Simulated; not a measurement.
This script for the interaction energy of a dimer with the counterpoise correction of BrFH₂Si, SMILES F[SiH2]Br with the DFT code, driven from Python holds a mistake.

Script `dimer_brfh2si.py`:
```python
from dataclasses import dataclass

import dft as az


@dataclass(frozen=True)
class Options:
    basis_set: str = "def2-SVP"
    xc: str = "b3lyp"


cfg = Options()

FIRST = [
    ("F", (-0.3088, -0.2502, 1.5966)),
    ("Si", (0.0777, -0.085, 0.0471)),
    ("Br", (-1.3242, 1.3094, -1.0029)),
    ("H", (0.0845, -1.4094, -0.5961)),
    ("H", (1.4707, 0.435, -0.0446)),
]
SECOND = [
    ("F", (2.9529, 0.9146, -1.4121)),
    ("Si", (2.6286, 1.7291, -2.7571)),
    ("Br", (2.9115, 0.4542, -4.5755)),
    ("H", (3.4802, 2.9287, -2.8162)),
    ("H", (1.2214, 2.2142, -2.6939)),
]

def energy(atoms, ghosts=()):
    molecule = az.Crystal.molecule()
    for symbol, xyz in atoms:
        molecule = molecule.atom(symbol, xyz)
    calc = (
        molecule.calculation()
        .basis(gaussian=cfg.basis_set)
        .functional(cfg.xc)
        .stress()
    )
    deck = calc.input()
    if ghosts:
        deck = deck.set(az.key.basis.gaussian.ghost_atoms, [{"symbol": s, "position_ang": list(xyz)} for s, xyz in ghosts])
    return az.Session.from_dict(deck).plan().execute().report["free_energy_ev"]

both = energy(FIRST + SECOND)
alone = energy(FIRST) + energy(SECOND)
ghosted = energy(FIRST, SECOND) + energy(SECOND, FIRST)
print(f"dimer {both:.6f} eV")
print(f"interaction, uncorrected   {(both - alone):8.3f} eV")
print(f"interaction, counterpoise  {(both - ghosted):8.3f} eV")
print(f"basis-set superposition    {(alone - ghosted):8.3f} eV")
```

```console
$ python dimer_brfh2si.py
Traceback (most recent call last):
  File "dimer_brfh2si.py", line 44, in <module>
    both = energy(FIRST + SECOND)
  File "dimer_brfh2si.py", line 42, in energy
    return az.Session.from_dict(deck).plan().execute().report["free_energy_ev"]
           ~~~~~~~~~~~~~~~~~~~~^^^^^^
dft.RefusalError: invalid value for `basis.gaussian`: such a run doesn't read output.stress; remove what it names
```

Why does it end like this?

The fault: a molecule has no stress. The correction:

```diff
--- before
+++ after
@@ -36,3 +36,2 @@
         .functional(cfg.xc)
-        .stress()
     )
```

With that change:

Running `python dimer_brfh2si.py` prints:
```text
dimer -161328.131656 eV
interaction, uncorrected      0.077 eV
interaction, counterpoise     0.160 eV
basis-set superposition       0.083 eV
```

Caveats:
- Total energies depend on the basis set; only differences at equal settings carry meaning.
- The dimer is a generated trial pose of unrelaxed monomers, not a minimum, so the figure is no binding energy, and the basis set is small.
- b3lyp holds the VWN-RPA fit, as in Gaussian; the form of ORCA and Turbomole is b3lyp5.
- This level lacks the dispersion part of the attraction (electrostatics and induction are there), which can decide the sign where the interaction is weak.
- Wall time of the script: 26 s on 1 thread of Arm Neoverse V1 (shared host), peak memory 0.48 GiB.

(Lines on the test bed's own set-up are left out of the output.)
